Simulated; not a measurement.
# OsSeS: the cost of one run

Program: an electronic-structure code. Level of theory: DFT PBE+D3(BJ), scalar-relativistic, plane waves, PAW. These are calculated values, not measurements.

## Step 1: The starting structure

The structure is trigonal, space group P3m1 (No. 156). The conventional cell has a = 3.488 Å, b = 3.488 Å, c = 20.958 Å, α = 90.00°, β = 90.00°, γ = 120.00°. Around Os (site symmetry 3m) lie 3 Se at 2.50 Å and 3 S at 2.50 Å. S (site symmetry 3m) has 3 Os at 2.50 Å as nearest neighbours. Se (site symmetry 3m) has 3 Os at 2.50 Å as nearest neighbours.

Structure file:

```
CELL_PARAMETERS angstrom
3.48770 0.00000 0.00000
-1.74385 3.02044 0.00000
0.00000 0.00000 20.95813
ATOMIC_POSITIONS crystal
Os 0.00000 0.00000 0.50000
S 0.33333 0.66667 0.57057
Se 0.66667 0.33333 0.42943
```

Free-standing sheet.

## Step 2: Relaxing the sheet and its cell in the plane

File input.yaml:

```yaml
crystal:
  lattice:
    - [3.48769824, 0.0, 0.0]
    - [-1.74384912, 3.02043528, 0.0]
    - [0.0, 0.0, 20.9581297872]
  atoms:
    - { symbol: Os, position: [0.0, 0.0, 0.5], spin: 1.0 }
    - { symbol: S, position: [0.33333333, 0.66666667, 0.5705723702] }
    - { symbol: Se, position: [0.66666667, 0.33333333, 0.4294276298] }
basis:
  ecutwfc: 420.0
  fft_grid_basis: typed
kpoints:
  mp_grid: { grid: [12, 12, 1] }
hamiltonian:
  xc: pbe
  dispersion: d3bj
  pseudopotentials: { kind: paw }
scf:
  occupations: { method: gaussian, width: 0.05 }
output:
  forces: true
  eigenvalues: true
  populations: true
  stress: true
efield:
  axis: 3
  dipole_correction: true
  ramp_width: 0.04
magnetization:
  spin_polarized: true
relax:
  adjacent_minimum: "off"
  f_tol: 0.02
  max_steps: 60
  cell: { fix: [c, alpha, beta], stress_tol: 0.05 }
```

Command:

```sh
dft run input.yaml --threads 1 --pin off --max-ram 2211MiB --backend cpu --events-out ev --progress --plain --runs-dir out
```

What time and memory should one allow on 1 thread of Arm Neoverse N1, shared host?

About 9.7 min, with a peak of 0.55 GiB.
